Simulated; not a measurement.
This session for a short molecular-dynamics run of BrHSSi, SMILES S[Si]Br with the program through its Python package holds a mistake.

Run as a notebook:

In [1]:
```python
from dataclasses import dataclass
import warnings

import dft as az
import numpy as np
```

In [2]:
```python
@dataclass(frozen=True)
class RunConfig:
    basis_set: str = "def2-SVP"
    functional: str = "b3lyp"
    vdw: str = "d4"
    net_charge: float = 0.5
    n_steps: int = 20
    temperature_k: int = 300
```

In [3]:
```python
cfg = RunConfig()
```

In [4]:
```python
warnings.simplefilter("ignore", az.DeckWarning)
```

In [5]:
```python
geometry_ang = [
    ("S", (-0.1746, 0.9748, -0.6136)),
    ("Si", (-0.1784, -0.8546, 0.4216)),
    ("Br", (1.8582, -1.2, 1.1223)),
    ("H", (-1.4497, 1.0195, -0.9505)),
]
mol = az.Crystal.molecule()
for symbol, xyz in geometry_ang:
    mol = mol.atom(symbol, xyz)
```

In [6]:
```python
base = (
    mol.calculation()
    .basis(gaussian=cfg.basis_set)
    .functional(cfg.functional, dispersion=cfg.vdw)  # exchange and correlation
    .charge(cfg.net_charge)  # electrons removed from the neutral system
    .md("nvt_nose_hoover", timestep=0.25, steps=cfg.n_steps, temperature=cfg.temperature_k, initial_velocities="maxwell_boltzmann", seed=11, thermostat_time=50)
)
frames = []
base.session().plan().execute(on_event=lambda e: frames.append(e["data"]) if e["event"] == "md_step" else None)
print("t (fs)   E_pot (eV)      E_kin (eV)   T (K)   d(0-1) (A)")
for f in frames[::2]:
    xyz = np.array(f["positions_ang"])
    print(f"{f['time_fs']:6.2f} {f['lagrangian_ev']:14.5f} {f['e_kin_ev']:10.5f} {f['temperature_k']:8.1f} {np.linalg.norm(xyz[0] - xyz[1]):9.4f}")
kept = np.array([f["conserved_ev"] for f in frames])
print(f"conserved energy moves by at most {1000 * np.ptp(kept):.3f} meV")
```
```text
Traceback (most recent call last):
  File "<cell 6>", line 9, in <module>
    base.session().plan().execute(on_event=lambda e: frames.append(e["data"]) if e["event"] == "md_step" else None)
    ~~~~~~~~~~~~^^
  ...
dft.RefusalError: invalid value for `total_charge`: a molecule in open space takes a whole number
```

What is wrong, and how is it mended?

The fault: a molecule's charge must be whole. The change:

```diff
--- before
+++ after
@@
     vdw: str = "d4"
-    net_charge: float = 0.5
     n_steps: int = 20
@@
     .functional(cfg.functional, dispersion=cfg.vdw)  # exchange and correlation
-    .charge(cfg.net_charge)  # electrons removed from the neutral system
     .md("nvt_nose_hoover", timestep=0.25, steps=cfg.n_steps, temperature=cfg.temperature_k, initial_velocities="maxwell_boltzmann", seed=11, thermostat_time=50)
```

Notebook, run cell by cell (the value of a cell's last expression is shown):

(earlier cells as before)

```python
@dataclass(frozen=True)
class RunConfig:
    basis_set: str = "def2-SVP"
    functional: str = "b3lyp"
    vdw: str = "d4"
    n_steps: int = 20
    temperature_k: int = 300
```

```python
cfg = RunConfig()
```

```python
warnings.simplefilter("ignore", az.DeckWarning)
```

```python
geometry_ang = [
    ("S", (-0.1746, 0.9748, -0.6136)),
    ("Si", (-0.1784, -0.8546, 0.4216)),
    ("Br", (1.8582, -1.2, 1.1223)),
    ("H", (-1.4497, 1.0195, -0.9505)),
]
mol = az.Crystal.molecule()
for symbol, xyz in geometry_ang:
    mol = mol.atom(symbol, xyz)
```

```python
base = (
    mol.calculation()
    .basis(gaussian=cfg.basis_set)
    .functional(cfg.functional, dispersion=cfg.vdw)  # exchange and correlation
    .md("nvt_nose_hoover", timestep=0.25, steps=cfg.n_steps, temperature=cfg.temperature_k, initial_velocities="maxwell_boltzmann", seed=11, thermostat_time=50)
)
frames = []
base.session().plan().execute(on_event=lambda e: frames.append(e["data"]) if e["event"] == "md_step" else None)
print("t (fs)   E_pot (eV)      E_kin (eV)   T (K)   d(0-1) (A)")
for f in frames[::2]:
    xyz = np.array(f["positions_ang"])
    print(f"{f['time_fs']:6.2f} {f['lagrangian_ev']:14.5f} {f['e_kin_ev']:10.5f} {f['temperature_k']:8.1f} {np.linalg.norm(xyz[0] - xyz[1]):9.4f}")
kept = np.array([f["conserved_ev"] for f in frames])
print(f"conserved energy moves by at most {1000 * np.ptp(kept):.3f} meV")
```

    t (fs)   E_pot (eV)      E_kin (eV)   T (K)   d(0-1) (A)
      0.00   -88764.11758    0.07756    300.0    2.1020
      0.50   -88764.11586    0.07586    293.5    2.1037
      1.00   -88764.11753    0.07757    300.0    2.1055
      1.50   -88764.12414    0.08418    325.6    2.1075
      2.00   -88764.13593    0.09594    371.1    2.1097
      2.50   -88764.15171    0.11169    432.0    2.1121
      3.00   -88764.16932    0.12924    499.9    2.1146
      3.50   -88764.18630    0.14615    565.3    2.1172
      4.00   -88764.20064    0.16040    620.5    2.1200
      4.50   -88764.21126    0.17091    661.1    2.1230
      5.00   -88764.21811    0.17762    687.0    2.1261
    conserved energy moves by at most 0.143 meV

Total energies depend on the basis set; only differences at equal settings carry meaning. The trajectory is only some femtoseconds long, so its temperature is not equilibrated; where the script doesn't relax first, it starts from a rough generated geometry. b3lyp holds the VWN-RPA fit, as in Gaussian; the form of ORCA and Turbomole is b3lyp5. The temperature counts the internal degrees of freedom alone. Run time: 23 s on 1 thread of AMD EPYC 9R45 96-Core Processor (Zen 5), with other jobs on the host, peak memory 0.23 GiB.

(Lines on the test bed's own set-up are left out of the output.)
